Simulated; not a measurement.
# VOsO4: one candidate structure, part 2 of 3

Aim: relax VOsO4 from this start, zircon type (I4_1/amd, No. 141), and see where it ends.

DFT PBE, scalar-relativistic, plane waves, PAW. The steps go on from the part before.

**3. A loose first relaxation**

input.yaml reads:

```yaml
crystal:
  lattice:
    - [-3.2841457069, 3.2841457069, 2.974024417]
    - [3.2841457069, -3.2841457069, 2.974024417]
    - [3.2841457069, 3.2841457069, -2.974024417]
  atoms:
    - { symbol: V, position: [0.75, 0.25, 0.5], spin: 1.95 }
    - { symbol: V, position: [0.0, 0.0, 0.0], spin: 1.95 }
    - { symbol: Os, position: [0.25, 0.75, 0.5], spin: -0.23 }
    - { symbol: Os, position: [0.5, 0.5, 0.0], spin: -0.23 }
    - { symbol: O, position: [0.1368, 0.3211, 0.8157] }
    - { symbol: O, position: [0.0711, 0.7554, 0.6843] }
    - { symbol: O, position: [0.5054, 0.3211, 0.1843] }
    - { symbol: O, position: [0.0711, 0.3868, 0.3157] }
    - { symbol: O, position: [0.6132, 0.9289, 0.6843] }
    - { symbol: O, position: [0.6789, 0.8632, 0.1843] }
    - { symbol: O, position: [0.2446, 0.9289, 0.3157] }
    - { symbol: O, position: [0.6789, 0.4946, 0.8157] }
basis:
  ecutwfc: 420
kpoints:
  mp_grid: { grid: [4, 4, 4] }
hamiltonian:
  xc: pbe
scf:
  occupations: { method: gaussian, width: 0.1 }
  lower_state_search: "off"
output:
  forces: true
  stress: true
  eigenvalues: true
  populations: true
magnetization:
  spin_polarized: true
relax:
  adjacent_minimum: "off"
  f_tol: 0.04
  max_steps: 70
  cell: { stress_tol: 0.4 }
```

Command:

```sh
$ dft run input.yaml --threads 1 --pin off --max-ram 2560MiB --backend cpu --events-out ev --progress --plain --runs-dir out
```

Output:

```text
Warning: RAYON_NUM_THREADS=1 ignored (pool sized by the plan → 1); use --threads N
Engine: dft, aarch64-unknown-linux-gnu
Pseudopotentials: kind: paw
Pseudopotential: V, paw, valence charge 13, recommended cutoff 420 eV (normal), V.paw
Pseudopotential: Os, paw, valence charge 16, recommended cutoff 420 eV (normal), Os.paw
Pseudopotential: O, paw, valence charge 6, recommended cutoff 420 eV (normal), O.paw
Functional definition: PBE
  parameter kappa = 0.804
  parameter beta = 0.06672455060314922
  exchange = pbe_x(kappa = kappa, mu = beta*pi^2/3)
  correlation = pbe_c(beta = beta)
Crystal: 12 atoms, lattice volume = 128.307 Å³
Basis set: ecut = 420 eV, 2497 PW (Γ), exchange–correlation on 80×80×80 points (8 copies of the dense FFT grid, shifted against one another)
Bands: 68, of which v1, the nominal top of the filled ones, is band 53 counted from 1 (52 counted from 0)
Symmetry: 16 space group operations
Space group: I41/amd (ITA 141), of the structure as read, at distance tolerance 5.0e-5 Å
Magnetic group: BNS 141.551 (UNI 1211), of the structure as read, at distance tolerance 5.0e-5 Å
k-points: 13 of 64
Non-local potential: V, projectors of the file, l = 0: 3, l = 1: 2, l = 2: 3, l = 3: 1
Non-local potential: Os, projectors of the file, l = 0: 3, l = 1: 2, l = 2: 2, l = 3: 1
Non-local potential: O, projectors of the file, l = 0: 2, l = 1: 2, l = 2: 1
PAW form: soft (Blöchl's): semilocal exchange-correlation on the pseudo side does not see the compensation charge
PAW one-centre angular grid: V, 590 points (default); XC on 64 Gauss nodes
PAW one-centre angular grid: Os, 590 points (default); XC on 64 Gauss nodes
PAW one-centre angular grid: O, 110 points (default); XC on 64 Gauss nodes
Initial density: superposition of atomic densities (chi_scale 0.1, normalization cell, long waves kept (reshape's long-wave potential 0.02 eV rms))
Starting moments: Σ|m| = 4.36 μB on 4 of 12 sites
Initial wavefunctions: pseudopotential atomic-orbital guess
Functional: x = pbe(κ = 0.804, μ = 0.2195149727645171), c = pbe(β = 0.06672455060314922)
SCF iter   1: F=—  HF=-33133.189219 eV  |F-HF|=—  |Δ(HF+E_count)|=         —  Δρ=1.94e-1 (↑1.94e-1 ↓8.48e-2)  dr2=1.51e2  dr2_m=5.32e0  M=7.851 μB ∫|m|=7.851 μB  β_m=0.30  ethr=3.10e-3  ⟨swp⟩=5.8  Hψ=6230  notcnv=0  defer=44
preconditioner: auto → Kerker (q_TF=auto, 2.643 Å⁻¹)  [metal: Δε(μ)=0.015 eV  Ē_g=11.457 eV  σ=0.100 eV  W_gap=0.09  n_scr=42 (ndim 8)  ℏωp=28.2 eV  f_vac=0.000  D(μ)=9.78/eV (n_scr^D=118)]
spin=Collinear: Kerker preconditioning applied to the charge; magnetization (m = ρ↑ − ρ↓) channel mixes plain (no charge-response kernel on spin).
SCF iter   2: F=—  HF=-33116.546476 eV  |F-HF|=—  |Δ(HF+E_count)|=    1.66e1  Δρ=5.51e-2 (↑5.51e-2 ↓4.55e-2)  dr2=7.11e0  dr2_m=7.67e-1  M=3.138 μB ∫|m|=4.759 μB  β_m=0.30  ethr=3.10e-3  ⟨swp⟩=3.3  Hψ=3947  notcnv=0  defer=158
SCF iter   3: F=—  HF=-33115.934069 eV  |F-HF|=—  |Δ(HF+E_count)|=   6.12e-1  Δρ=3.25e-2 (↑3.25e-2 ↓2.68e-2)  dr2=6.17e0  dr2_m=1.81e-1  M=4.094 μB ∫|m|=5.640 μB  β_m=1.00  ethr=3.10e-3  ⟨swp⟩=2.3  Hψ=2865  notcnv=0  defer=157
SCF iter   4: F=—  HF=-33115.704519 eV  |F-HF|=—  |Δ(HF+E_count)|=   2.30e-1  Δρ=8.03e-2 (↑8.03e-2 ↓2.94e-2)  dr2=1.58e1  dr2_m=1.60e0  M=1.875 μB ∫|m|=4.248 μB  β_m=0.30  ethr=3.10e-3  ⟨swp⟩=3.2  Hψ=3367  notcnv=0  defer=164
SCF iter   5: F=—  HF=-33115.146791 eV  |F-HF|=—  |Δ(HF+E_count)|=   5.58e-1  Δρ=2.42e-2 (↑2.42e-2 ↓8.86e-3)  dr2=2.10e0  dr2_m=1.05e-1  M=3.580 μB ∫|m|=5.813 μB  β_m=1.00  ethr=3.10e-3  ⟨swp⟩=2.7  Hψ=3217  notcnv=0  defer=179
SCF iter   6: F=—  HF=-33115.011483 eV  |F-HF|=—  |Δ(HF+E_count)|=   1.35e-1  Δρ=8.25e-3 (↑8.25e-3 ↓6.31e-3)  dr2=7.78e-2  dr2_m=4.03e-2  M=3.040 μB ∫|m|=5.759 μB  β_m=0.30  ethr=1.99e-3  ⟨swp⟩=2.3  Hψ=2145  notcnv=0  defer=167
SCF iter   7: F=—  HF=-33115.037556 eV  |F-HF|=—  |Δ(HF+E_count)|=   2.61e-2  Δρ=6.57e-3 (↑6.57e-3 ↓4.77e-3)  dr2=3.55e-2  dr2_m=2.73e-2  M=2.978 μB ∫|m|=5.777 μB  β_m=0.30  ethr=7.34e-5  ⟨swp⟩=1.9  Hψ=2226  notcnv=0  defer=167
Mixer restart at iter 7: flushing history
spin-set hold released at iteration 7 (site moments contracting): the magnetisation degrees of freedom join the quasi-Newton model from the next iteration; the mixer history was flushed
SCF iter   8: F=—  HF=-33115.054463 eV  |F-HF|=—  |Δ(HF+E_count)|=   1.69e-2  Δρ=4.03e-3 (↑4.03e-3 ↓3.53e-3)  dr2=2.47e-2  dr2_m=1.06e-2  M=2.994 μB ∫|m|=5.830 μB  β_m=0.58  ethr=3.35e-5  ⟨swp⟩=1.5  Hψ=1623  notcnv=0  defer=167
SCF iter   9: F=—  HF=-33115.077953 eV  |F-HF|=—  |Δ(HF+E_count)|=   2.35e-2  Δρ=5.59e-3 (↑5.59e-3 ↓3.49e-3)  dr2=6.32e-2  dr2_m=1.36e-2  M=2.819 μB ∫|m|=5.837 μB  β_m=0.62  ethr=2.33e-5  ⟨swp⟩=2.5  Hψ=2801  notcnv=0  defer=167
SCF iter  10: F=—  HF=-33115.083669 eV  |F-HF|=—  |Δ(HF+E_count)|=   5.72e-3  Δρ=2.10e-3 (↑2.10e-3 ↓5.08e-4)  dr2=1.22e-2  dr2_m=1.37e-3  M=2.908 μB ∫|m|=5.965 μB  β_m=0.76  ethr=2.33e-5  ⟨swp⟩=1.8  Hψ=2252  notcnv=0  defer=167
SCF iter  11: F=—  HF=-33115.084387 eV  |F-HF|=—  |Δ(HF+E_count)|=   7.17e-4  Δρ=9.19e-4 (↑9.19e-4 ↓4.33e-4)  dr2=2.75e-3  dr2_m=1.66e-4  M=2.871 μB ∫|m|=5.979 μB  β_m=0.68  ethr=1.15e-5  ⟨swp⟩=1.3  Hψ=1696  notcnv=0  defer=167
SCF iter  12: F=—  HF=-33115.084386 eV  |F-HF|=—  |Δ(HF+E_count)|=   7.19e-7  Δρ=2.48e-4 (↑2.48e-4 ↓1.34e-4)  dr2=1.58e-4  dr2_m=1.15e-5  M=2.839 μB ∫|m|=5.982 μB  β_m=0.84  ethr=2.59e-6  ⟨swp⟩=2.0  Hψ=2147  notcnv=0  defer=167
SCF iter  13: F=—  HF=-33115.084414 eV  |F-HF|=—  |Δ(HF+E_count)|=   2.82e-5  Δρ=1.26e-4 (↑1.26e-4 ↓4.24e-5)  dr2=3.89e-5  dr2_m=3.03e-6  M=2.839 μB ∫|m|=5.984 μB  β_m=0.92  ethr=1.49e-7  ⟨swp⟩=1.9  Hψ=2048  notcnv=0  defer=167
SCF iter  14: F=—  HF=-33115.084516 eV  |F-HF|=—  |Δ(HF+E_count)|=   1.02e-4  Δρ=4.88e-5 (↑4.88e-5 ↓3.73e-5)  dr2=1.10e-5  dr2_m=7.52e-7  M=2.843 μB ∫|m|=5.985 μB  β_m=0.96  ethr=3.67e-8  ⟨swp⟩=1.8  Hψ=1781  notcnv=0  defer=167
SCF iter  15: F=—  HF=-33115.084516 eV  |F-HF|=—  |Δ(HF+E_count)|=   7.26e-8  Δρ=2.02e-5 (↑2.02e-5 ↓1.37e-5)  dr2=1.55e-6  dr2_m=1.11e-7  M=2.842 μB ∫|m|=5.984 μB  β_m=0.83  ethr=1.04e-8  ⟨swp⟩=1.1  Hψ=1594  notcnv=0  defer=167
SCF iter  16: F=—  HF=-33115.084516 eV  |F-HF|=—  |Δ(HF+E_count)|=   2.31e-9  Δρ=9.20e-6 (↑9.20e-6 ↓2.82e-6)  dr2=2.00e-7  dr2_m=2.40e-8  M=2.842 μB ∫|m|=5.983 μB  β_m=0.92  ethr=1.46e-9  ⟨swp⟩=2.0  Hψ=1697  notcnv=0  defer=167
iter 17 did not close the SCF: its close was put off until two iterations running show no level that it waits for move by more than its bar (scf_convergence_deferred on its scf_iter line)
SCF iter  17: F=-33115.084516 eV  HF=-33115.084516 eV  |F-HF|=7.98e-8  |Δ(HF+E_count)|=  7.49e-10  Δρ=5.82e-6 (↑5.82e-6 ↓1.74e-6)  dr2=8.92e-8  dr2_m=8.66e-9  M=2.842 μB ∫|m|=5.983 μB  β_m=0.96  ethr=9.43e-11  ⟨swp⟩=9.8  Hψ=5827  notcnv=0
iter 18 did not close the SCF: its close was put off until two iterations running show no level that it waits for move by more than its bar (scf_convergence_deferred on its scf_iter line)
SCF iter  18: F=-33115.084516 eV  HF=-33115.084516 eV  |F-HF|=2.11e-10  |Δ(HF+E_count)|=   3.35e-9  Δρ=4.18e-7 (↑4.18e-7 ↓2.24e-7)  dr2=5.44e-10  dr2_m=5.65e-11  M=2.842 μB ∫|m|=5.983 μB  β_m=0.98  ethr=8.41e-11  ⟨swp⟩=2.0  Hψ=3902  notcnv=0
SCF iter  19: F=-33115.084516 eV  HF=-33115.084516 eV  |F-HF|=3.64e-11  |Δ(HF+E_count)|=  1.09e-10  Δρ=1.33e-7 (↑1.33e-7 ↓8.55e-8)  dr2=6.95e-11  dr2_m=1.31e-12  M=2.842 μB ∫|m|=5.983 μB  ethr=1.00e-12  ⟨swp⟩=1.0  Hψ=3498  notcnv=0
SCF 1 converged in 19 iterations: F = -33115.084516 eV  dr2 = 6.95e-11
relax step   1: F+E_penalty+E_count = -33115.08451615 eV  Δ(F+E_penalty+E_count) = +0.000e0 eV  max|allowed force component| = 1.002e1 eV/Å  Δτ_max = 0.0000 Å  P = +82.270 GPa  Ω = 128.307 Å³  (19 SCF iters, accepted)
[... from here on, the SCF cycles and remarks between the steps are left out ...]
relax step   2: F+E_penalty+E_count = -33124.86321059 eV  Δ(F+E_penalty+E_count) = -9.779e0 eV  max|allowed force component| = 2.770e0 eV/Å  Δτ_max = 0.0880 Å  P = +17.341 GPa  Ω = 139.627 Å³  energy of the carried Pulay correction = -5.117e-2 eV  (13 SCF iters, dr2 threshold 1.20e-6 eV, accepted)
relax step   3: F+E_penalty+E_count = -33126.75772950 eV  Δ(F+E_penalty+E_count) = -1.895e0 eV  max|allowed force component| = 1.193e0 eV/Å  Δτ_max = 0.0490 Å  P = +1.290 GPa  Ω = 140.548 Å³  energy of the carried Pulay correction = -5.515e-2 eV  (12 SCF iters, dr2 threshold 1.20e-6 eV, accepted)
relax step   4: F+E_penalty+E_count = -33127.66923110 eV  Δ(F+E_penalty+E_count) = -9.115e-1 eV  max|allowed force component| = 4.299e-1 eV/Å  Δτ_max = 0.0736 Å  P = -0.096 GPa  Ω = 131.172 Å³  energy of the carried Pulay correction = -1.337e-2 eV  (13 SCF iters, dr2 threshold 1.20e-6 eV, accepted)
relax step   5: F+E_penalty+E_count = -33127.72165740 eV  Δ(F+E_penalty+E_count) = -5.243e-2 eV  max|allowed force component| = 1.219e-1 eV/Å  Δτ_max = 0.0168 Å  P = -0.571 GPa  Ω = 131.677 Å³  energy of the carried Pulay correction = -1.570e-2 eV  (9 SCF iters, dr2 threshold 1.20e-6 eV, accepted)
relax step   6: F+E_penalty+E_count = -33127.72978329 eV  Δ(F+E_penalty+E_count) = -8.126e-3 eV  max|allowed force component| = 3.530e-2 eV/Å  Δτ_max = 0.0194 Å  P = +0.691 GPa  Ω = 131.459 Å³  energy of the carried Pulay correction = -1.470e-2 eV  (9 SCF iters, dr2 threshold 1.20e-6 eV, accepted)
relax step   7: F+E_penalty+E_count = -33127.73008017 eV  Δ(F+E_penalty+E_count) = -2.969e-4 eV  max|allowed force component| = 1.296e-2 eV/Å  Δτ_max = 0.0025 Å  P = +0.200 GPa  Ω = 131.621 Å³  energy of the carried Pulay correction = -1.544e-2 eV  (7 SCF iters, dr2 threshold 1.20e-6 eV, accepted)
relax step   8: F+E_penalty+E_count = -33127.94922403 eV  Δ(F+E_penalty+E_count) = -2.191e-1 eV  max|allowed force component| = 2.178e-2 eV/Å  Δτ_max = 0.0000 Å  P = +2.198 GPa  Ω = 131.621 Å³  stress off target by 5.85e0 GPa  SCF on the basis re-selected at this cell (its energy is not comparable with the rows above)  (10 SCF iters)
relax step   9: F+E_penalty+E_count = -33128.03876881 eV  Δ(F+E_penalty+E_count) = -8.954e-2 eV  max|allowed force component| = 1.372e-1 eV/Å  Δτ_max = 0.0357 Å  P = +1.107 GPa  Ω = 132.489 Å³  energy of the carried Pulay correction = -3.094e-3 eV  (14 SCF iters, dr2 threshold 1.20e-6 eV, accepted)
relax step  10: F+E_penalty+E_count = -33128.08846609 eV  Δ(F+E_penalty+E_count) = -4.970e-2 eV  max|allowed force component| = 1.354e-1 eV/Å  Δτ_max = 0.0841 Å  P = +3.013 GPa  Ω = 133.802 Å³  energy of the carried Pulay correction = -7.961e-3 eV  (17 SCF iters, dr2 threshold 1.20e-6 eV, accepted)
relax step  11: F+E_penalty+E_count = -33128.10495899 eV  Δ(F+E_penalty+E_count) = -1.649e-2 eV  max|allowed force component| = 2.416e-2 eV/Å  Δτ_max = 0.0227 Å  P = -0.101 GPa  Ω = 134.914 Å³  energy of the carried Pulay correction = -1.457e-2 eV  (17 SCF iters, dr2 threshold 1.20e-6 eV, accepted)
relax step  12: F+E_penalty+E_count = -33128.10802355 eV  Δ(F+E_penalty+E_count) = -3.065e-3 eV  max|allowed force component| = 2.534e-2 eV/Å  Δτ_max = 0.0004 Å  P = +0.075 GPa  Ω = 134.705 Å³  energy of the carried Pulay correction = -1.327e-2 eV  (11 SCF iters, dr2 threshold 1.13e-6 eV, accepted)
relax step  13: F+E_penalty+E_count = -33128.14388341 eV  Δ(F+E_penalty+E_count) = -3.586e-2 eV  max|allowed force component| = 2.297e-2 eV/Å  Δτ_max = 0.0000 Å  P = +0.309 GPa  Ω = 134.705 Å³  stress off target by 1.30e0 GPa  SCF on the basis re-selected at this cell (its energy is not comparable with the rows above)  (11 SCF iters)
relax step  14: F+E_penalty+E_count = -33128.14659747 eV  Δ(F+E_penalty+E_count) = -2.714e-3 eV  max|allowed force component| = 1.420e-2 eV/Å  Δτ_max = 0.0158 Å  P = -0.094 GPa  Ω = 135.656 Å³  energy of the carried Pulay correction = -4.257e-3 eV  (14 SCF iters, dr2 threshold 1.20e-6 eV, accepted)
relax step  15: F+E_penalty+E_count = -33128.15197086 eV  Δ(F+E_penalty+E_count) = -5.373e-3 eV  max|allowed force component| = 1.447e-2 eV/Å  Δτ_max = 0.0000 Å  P = -0.080 GPa  Ω = 135.656 Å³  stress off target by 1.91e-1 GPa  SCF on the basis re-selected at this cell (its energy is not comparable with the rows above)  (5 SCF iters)
basis re-selected at this cell: Δ(F+E_penalty+E_count) = -5.373e-3 eV, ΔP = +0.013 GPa vs the last step (what re-selecting the basis moved, of the pressure what is left beyond the Pulay correction that the steps carried, after the strain that the cell walked since its last selection, with what the two solves' SCF thresholds leave and, on support functions, any second-order correction that the steps lacked; it is no measure of the basis error at this ecutwfc). This SCF's stress stands 1.91e-1 GPa from its target on what of the cell is left free (relax.cell.stress_tol is 4.00e-1 GPa) and its largest allowed force component is 1.45e-2 eV/Å (relax.f_tol is 4.00e-2 eV/Å): within both. The SCF that opened basis_selection 3 on the relax_step rows held site moments apart from the step before it or from the last such SCF, and the relaxation stands in the state that it held: that need not be the state that the run set out in. Its row bears moments_apart
SCF converged after 5 iterations
Magnetization: 0.2357 μB (53.1179 up, 52.8821 down)
Absolute magnetization: 0.7988 μB (∫|ρ↑−ρ↓|, with the PAW one-centre terms)
Spin contamination: 0.0589 ħ² per cell (⟨S²⟩ above its minimum at these occupations)
Per-site moments (μB) at R_I (Å): [(0.18652500698988597, 0.7609517666035674), (0.18652500698988617, 0.7609517666035676), (-0.03586336649243849, 0.7717214546405999), (-0.03586336649243844, 0.7717214546405999), (-0.016318827139613783, 0.760951766603568), (-0.016318827139613752, 0.760951766603568), (-0.01631882713961367, 0.7609517666035674), (-0.016318827139613683, 0.7609517666035676), (-0.01631882713961364, 0.7609517666035676), (-0.01631882713961376, 0.7609517666035676), (-0.016318827139613603, 0.7609517666035677), (-0.01631882713961375, 0.7609517666035674)]
Free energy (F): -33128.151971 eV
Harris-Foulkes:  -33128.151971 eV  (|F-HF|=2.20e-9)
Internal energy: -33128.118178 eV  (E = F + TS)
E sigma→0 (E₀):  -33128.135074 eV
Entropy (-TS):   -0.033793 eV (-2.816 meV/atom)
Fermi energy:    11.588138 eV
--- Per-component energies (eV) ---
  E_band       = -1005.727229
  E_kinetic    = 3179.347274
  E_local      = -7731.641851  (includes V_loc(G=0)·N_el)
  E_nonlocal   = 286.515591
  E_hartree    = 2993.171495
  E_xc         = -1372.346211
  E_vxc        = -1635.577870  (∫ρ·V_xc dr)
  E_paw        = -21507.984841  (= ΣΔE_a)
  E_vpaw       = -1090.738675  (= ΣTr[D̂ρ^β])
  E_aug_tail   = 0.019344  (compensation charges beyond the density's cutoff)
  E_ewald      = -8975.198978
  E_smearing   = -0.033793  (= −TS)
  E_closure    = -0.000000  (closes the sum)
  Σ components = -33128.151971   (vs F -33128.151971, Δ=0.00e0)
--- Forces (eV/Å), atoms counted from 1 ---
  atom   1  V      0.00000000     0.00000000     0.00000000
  atom   2  V      0.00000000     0.00000000     0.00000000
  atom   3  Os    -0.00000000     0.00000000     0.00000000
  atom   4  Os     0.00000000     0.00000000     0.00000000
  atom   5  O      0.00000000    -0.01446533    -0.00712526
  atom   6  O      0.01446533    -0.00000000    -0.00712526
  atom   7  O     -0.00000000     0.01446533    -0.00712526
  atom   8  O     -0.01446533    -0.00000000    -0.00712526
  atom   9  O     -0.00000000     0.01446533     0.00712526
  atom  10  O      0.01446533     0.00000000     0.00712526
  atom  11  O      0.00000000    -0.01446533     0.00712526
  atom  12  O     -0.01446533     0.00000000     0.00712526
  max |Σ_I F_I| component: 3.12e-17 eV/Å
--- Stress (GPa, compression-positive) ---
       -0.191239       0.000000       0.000000
        0.000000      -0.191239       0.000000
        0.000000      -0.000000       0.141158
  P = ⅓ Tr σ = -0.0804 GPa (-0.804 kbar)
--- Band table (eV; the first three rows and the last of 26) ---
  k-point 0 ↑: bands = ["-75.8879", "-75.8870", "-54.1798", "-54.1767", "-35.7560", "-35.7468", "-35.1851", "-35.1851", "-35.1707", "-35.1707", "-28.0731", "-28.0731", "-28.0515", "-28.0515", "-28.0029", "-27.9972", "-9.0647", "-8.0024", "-7.7699", "-7.4813", "-7.4813", "-7.4730", "-7.4432", "-7.4432", "3.0148", "3.1982", "4.3148", "4.3544", "4.7165", "4.7397", "4.7397", "4.9434", "5.2246", "5.2246", "5.2634", "5.2634", "5.3356", "6.6219", "6.7774", "7.0688", "7.0688", "7.2940", "7.7151", "7.7151", "8.5596", "8.5596", "8.6263", "8.8126", "10.2163", "10.3097", "10.3857", "10.5994", "11.3659", "12.2372", "12.2546", "12.2546", "12.6921", "12.9360", "12.9360", "12.9454", "13.1792", "13.5628", "13.9004", "13.9004", "14.6282", "14.6282", "15.2253", "15.2779"]
[... 3 lines left out ...]
--- Relaxed structure (12 steps of the walk, 12 accepted, 3 SCFs on fresh bases) ---
  F+E_penalty+E_count = -33128.15197086 eV   max|allowed force component| = 1.447e-2 eV/Å   (the final SCF, on the basis selected at the relaxed cell)
  cell:  # Å, volume = 135.6561 Å³
    - [-3.0445637117985997, 3.0445637117985997, 3.6587209062530524]
    - [3.0445637117985997, -3.0445637117985997, 3.6587209062530524]
    - [3.0445637117985997, 3.0445637117985997, -3.6587209062530524]
  atoms:
    - { symbol: V, position: [0.7499999999999998, 0.24999999999999997, 0.49999999999999994] }
    - { symbol: V, position: [1.529550388019482e-18, 1.6856753968238551e-18, -2.8680232894900237e-19] }
    - { symbol: Os, position: [0.24999999999999997, 0.7499999999999998, 0.49999999999999994] }
    - { symbol: Os, position: [0.4999999999999999, 0.4999999999999999, -2.86802328948999e-19] }
    - { symbol: O, position: [0.1043626818849255, 0.3101603577273728, 0.7942023241575525] }
    - { symbol: O, position: [0.06016035772737288, 0.7659580335698202, 0.7057976758424475] }
    - { symbol: O, position: [0.5159580335698202, 0.3101603577273728, 0.2057976758424474] }
    - { symbol: O, position: [0.06016035772737282, 0.35436268188492537, 0.29420232415755254] }
    - { symbol: O, position: [0.6456373181150745, 0.939839642272627, 0.7057976758424475] }
    - { symbol: O, position: [0.6898396422726274, 0.8956373181150747, 0.20579767584244738] }
    - { symbol: O, position: [0.23404196643017966, 0.939839642272627, 0.2942023241575525] }
    - { symbol: O, position: [0.6898396422726271, 0.4840419664301797, 0.7942023241575525] }
--- Löwdin populations: 12 sites ---
  site symbol       q [e]    m [muB]
     0      V     11.7199     0.2556
     1      V     11.7199     0.2556
     2     Os     14.6509    -0.0625
     3     Os     14.6509    -0.0625
     4      O      6.6016    -0.0195
     5      O      6.6016    -0.0195
     6      O      6.6016    -0.0195
     7      O      6.6016    -0.0195
     8      O      6.6016    -0.0195
     9      O      6.6016    -0.0195
    10      O      6.6016    -0.0195
    11      O      6.6016    -0.0195
  spilling = 0.004203 (of n_electrons = 106.000000)
```

Run time: 6 min. Hardware: 1 thread of Arm Neoverse V2, shared host; peak memory 0.56 GiB.

The steps of the relaxation:

```csv
step,energy from step 1 (eV/cell),largest force component (eV/Å),pressure (GPa),volume (Å³)
1,0.0000,10.0193,82.27,128.31
2,-9.7787,2.7696,17.34,139.63
3,-11.6732,1.1933,1.29,140.55
4,-12.5847,0.4299,-0.10,131.17
5,-12.6371,0.1219,-0.57,131.68
6,-12.6453,0.0353,0.69,131.46
7,-12.6456,0.0130,0.20,131.62
8,-12.8647,0.0218,2.20,131.62
9,-12.9543,0.1372,1.11,132.49
10,-13.0039,0.1354,3.01,133.80
11,-13.0204,0.0242,-0.10,134.91
12,-13.0235,0.0253,0.07,134.71
13,-13.0594,0.0230,0.31,134.71
14,-13.0621,0.0142,-0.09,135.66
15,-13.0675,0.0145,-0.08,135.66
```

Step 1 is the start. Steps 8, 13, 15 each repeat the geometry before them on a plane-wave basis chosen anew, so the energy can jump there without any move.

Lengths and angles in the start's conventional setting:

|  | before | after | change |
| --- | --- | --- | --- |
| a (Å) | 6.568 | 6.089 | -7.3 % |
| b (Å) | 6.568 | 6.089 | -7.3 % |
| c (Å) | 5.948 | 7.317 | +23.0 % |
| volume (Å³/atom) | 10.69 | 11.30 | +5.7 % |
| shortest distance (Å) | 1.612 | 1.845 | +14.5 % |
| space group (0.01 Å) | I4_1/amd | I4_1/amd | same |

The run keeps the 16 symmetry operations of the start, so it could not have lowered the symmetry.

Site by site:

```csv
atom,moment in the atom's sphere (μB),Löwdin electrons
V1,0.19,11.72
V2,0.19,11.72
Os3,-0.04,14.65
Os4,-0.04,14.65
O5,-0.02,6.60
O6,-0.02,6.60
O7,-0.02,6.60
O8,-0.02,6.60
O9,-0.02,6.60
O10,-0.02,6.60
O11,-0.02,6.60
O12,-0.02,6.60
```

The Löwdin counts miss 0.44 of the 106 electrons, which the atomic orbitals do not span, so they are no charges.

(Continued in part 3 of 3.)
